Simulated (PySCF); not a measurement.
**C2H2F3I (1,1,1-trifluoro-2-iodoethane): levels of theory compared**

We compute a comparison of 6 runs (HF/STO-3G, BHLYP/def2-SVP, M06-2X/def2-SVP, wB97M-V/def2-SVP, wB97X/def2-SVP, SCS-MP2/def2-SVP) of C2H2F3I (1,1,1-trifluoro-2-iodoethane). The job is set up through a Python script.

Program for the calculation: PySCF 2.14.0.

2 further runs of the same task are left out: 2 set aside as unsound or not needed.

### Step 1. The system as given

C2H2F3I has 8 atoms, charge 0, and is taken as a singlet. As SMILES, `FC(F)(F)CI`. The C5–H8 distance was set to 1.958 Å, away from the relaxed value. At this shape a bond of the SMILES string is far longer than usual.

Bond lengths: F1–C2 1.335 Å, C2–F3 1.336 Å, C2–F4 1.344 Å, C2–C5 1.510 Å, C5–I6 2.134 Å, C5–H7 1.088 Å. Angles: F1–C2–F3 107.2°, F1–C2–F4 106.6°, F1–C2–C5 112.9°, F3–C2–F4 106.6°, F3–C2–C5 112.9°, F4–C2–C5 110.2°, C2–C5–I6 110.5°, C2–C5–H7 109.1°, I6–C5–H7 108.6°.

### Step 2. The energy at HF/STO-3G (run 1)

calc.py reads:

```python
from pyscf import gto, scf

system = gto.M(
    atom='''
F     -2.319202    -2.313877     3.486475
C     -0.677219    -1.608764     1.704841
F      1.535310    -1.197408     2.847086
F     -0.347916    -3.617127     0.184046
C     -1.579261     0.636477     0.190585
I     -2.109273     3.836293     2.588458
H     -3.376995     0.173702    -0.694469
H      0.963552     1.476689    -2.362876
''',
    verbose=4,
    charge=0,
    unit='bohr',
    basis='sto-3g',
    max_memory=1860,
)

mf = scf.RHF(system)
mf.conv_tol = 1e-10
mf.kernel()
if not mf.converged:
    mf = mf.newton().run(mf.mo_coeff, mf.mo_occ)

e_final = mf.e_tot
print('Final energy', e_final)
```

Command:

```console
$ OMP_NUM_THREADS=1 python calc.py
```

The log of the run:

```text
PySCF version 2.14.0

[... 62 lines left out ...]
converged SCF energy = -7220.57755341359
Final energy -7220.577553413588
```

Wall time 1.3 s (1 thread of Intel Xeon Platinum 8375C at 2.90GHz (Ice Lake), shared host); peak memory 0.12 GiB.

### Step 3. The energy at BHLYP/def2-SVP (core potential) (run 2)

calc.py reads:

```python
from pyscf import gto, dft

system = gto.Mole()
system.atom = '''
F     -2.319202    -2.313877     3.486475
C     -0.677219    -1.608764     1.704841
F      1.535310    -1.197408     2.847086
F     -0.347916    -3.617127     0.184046
C     -1.579261     0.636477     0.190585
I     -2.109273     3.836293     2.588458
H     -3.376995     0.173702    -0.694469
H      0.963552     1.476689    -2.362876
'''
system.basis = 'def2-svp'
system.max_memory = 1860
system.ecp = {'I': 'def2-svp'}
system.unit = 'bohr'
system.charge = 0
system.verbose = 4
system.build()

calc0 = dft.RKS(system, xc='bhandhlyp')
calc0.conv_tol = 1e-10
calc0.grids.level = 5
calc0.kernel()
if not calc0.converged:
    calc0 = calc0.newton().run(calc0.mo_coeff, calc0.mo_occ)

e_final = calc0.e_tot
print('E(%s) = %.9f' % ('BHLYP', e_final))
```

Command:

```console
$ OMP_NUM_THREADS=1 python calc.py
```

The log of the run:

```text
PySCF version 2.14.0

[... 84 lines left out ...]
converged SCF energy = -674.016165482408
E(BHLYP) = -674.016165482
```

Run time: 27 s. Hardware: 1 thread of Intel Xeon Platinum 8375C at 2.90GHz (Ice Lake), shared host; peak memory 0.57 GiB.

### Step 4. A single-point energy at M06-2X/def2-SVP (core potential) (run 3)

start.xyz reads:

```xyz
8
C2H2F3I
F     -1.227269    -1.224451     1.844963
C     -0.358369    -0.851321     0.902163
F      0.812451    -0.633641     1.506613
F     -0.184109    -1.914101     0.097393
C     -0.835709     0.336809     0.100853
I     -1.116179     2.030079     1.369753
H     -1.787029     0.091919    -0.367497
H      0.509890     0.781430    -1.250380
```

job.py reads:

```python
from pyscf import gto, dft

molecule = gto.M(
    atom='start.xyz',
    verbose=4,
    max_memory=1860,
    basis='def2-svp',
    ecp={'I': 'def2-svp'},
)

calc0 = dft.RKS(molecule, xc='m06-2x')
calc0.grids.level = 5
calc0.conv_tol = 1e-10
calc0.kernel()
if not calc0.converged:
    calc0 = calc0.newton().run(calc0.mo_coeff, calc0.mo_occ)

energy = calc0.e_tot
print(f'total energy: {energy:.8f} hartree')
```

Command:

```console
$ OMP_NUM_THREADS=1 python job.py
```

The log of the run:

```text
PySCF version 2.14.0

[... 85 lines left out ...]
converged SCF energy = -674.023781160378
total energy: -674.02378116 hartree
```

Run time: 46 s. Hardware: 1 thread of Intel Xeon Platinum 8375C at 2.90GHz (Ice Lake), shared host; peak memory 0.58 GiB.

Runs 4 to 5 aren't shown in full; the table further down has their settings and results.

### Step 5. The energy at SCS-MP2/def2-SVP (core potential) (run 6)

mol.xyz reads:

```xyz
8

F     -1.227269    -1.224451     1.844963
C     -0.358369    -0.851321     0.902163
F      0.812451    -0.633641     1.506613
F     -0.184109    -1.914101     0.097393
C     -0.835709     0.336809     0.100853
I     -1.116179     2.030079     1.369753
H     -1.787029     0.091919    -0.367497
H      0.509890     0.781430    -1.250380
```

calc.py reads:

```python
from pyscf import gto, mp

system = gto.M(
    atom='mol.xyz',
    verbose=4,
    max_memory=1860,
    ecp={'I': 'def2-svp'},
    basis='def2-svp',
)

calc0 = system.RHF()
calc0.conv_tol = 1e-10
calc0.kernel()
if not calc0.converged:
    calc0 = calc0.newton().run(calc0.mo_coeff, calc0.mo_occ)

pt = mp.MP2(calc0, frozen=9).run()
energy = calc0.e_tot + 1.2 * pt.e_corr_os + pt.e_corr_ss / 3
print(f'total energy: {energy:.8f} hartree')
```

Command:

```console
$ OMP_NUM_THREADS=1 python calc.py
```

The log of the run:

```text
PySCF version 2.14.0

[... 70 lines left out ...]
converged SCF energy = -671.425940074915
[... 1 line left out ...]
******** <class 'pyscf.mp.mp2.RMP2'> ********
nocc = 24, nmo = 97
frozen orbitals 9
E(RMP2) = -672.382577666968  E_corr = -0.956637592053356
E(SCS-RMP2) = -672.348130564728  E_corr = -0.922190489812533
E_corr(same-spin) = -0.260509177674802
E_corr(oppo-spin) = -0.696128414378555
total energy: -672.34813056 hartree
```

Run time: 4.5 s. Hardware: 1 thread of Intel Xeon Platinum 8375C at 2.90GHz (Ice Lake), shared host; peak memory 0.34 GiB.

### Step 6. Overview of the runs

```
run                              level  core potential  integration grid   energy (Eh)  dipole moment (D) of the reference  HOMO energy (eV)  LUMO energy (eV)  wall time
  1                          HF/STO-3G               –                 –  -7220.577553                                1.55             -7.50              4.15      1.3 s
  2    BHLYP/def2-SVP (core potential)        def2-svp                 5   -674.016165                                1.87             -8.60             -2.07       27 s
  3   M06-2X/def2-SVP (core potential)        def2-svp                 5   -674.023781                                1.84             -8.74             -2.14       46 s
  4  wB97M-V/def2-SVP (core potential)        def2-svp                 5   -674.110895                                1.72             -9.69             -0.97      3 min
  5    wB97X/def2-SVP (core potential)        def2-svp                 5   -674.194167                                1.72             -9.81             -0.86       46 s
  6  SCS-MP2/def2-SVP (core potential)        def2-svp                 –   -672.348131                                2.04            -10.11              0.40      4.5 s
```

### Step 7. What came out

| quantity | value |
| --- | --- |
| run 6: total energy | -672.34813 Eh |
| run 6: dipole moment (Hartree–Fock density) | 2.04 D |
| run 6: HOMO energy (Hartree–Fock orbitals) | -10.11 eV |
| run 6: LUMO energy (Hartree–Fock orbitals) | 0.40 eV |
| run 6: HOMO–LUMO gap (Hartree–Fock orbitals) | 10.51 eV |
| run 6: correlation energy (9 core orbitals frozen) | -922.2 mEh |

Over runs 1, 2, 3, 4, 5 the dipole moment (its size) runs from 1.55 D (HF/STO-3G) to 1.87 D (BHLYP/def2-SVP). The two ends differ in method and basis and core potential. Over runs 1, 2, 3, 4, 5 the HOMO–LUMO gap runs from 6.53 eV (BHLYP/def2-SVP) to 11.65 eV (HF/STO-3G). Totals of different functionals can't be ranked against each other. Some runs of one species differ in core potentials or relativity; totals across that change don't compare. In run 1 the basis is minimal, so the values are rough. In runs 1, 2, 3, 4, 5, 6 a closed-shell determinant meets a far-stretched bond, which it describes badly. In run 1 relativity is left out where basis or elements ask for it. All runs together took 5.1 min, the longest 3 min.
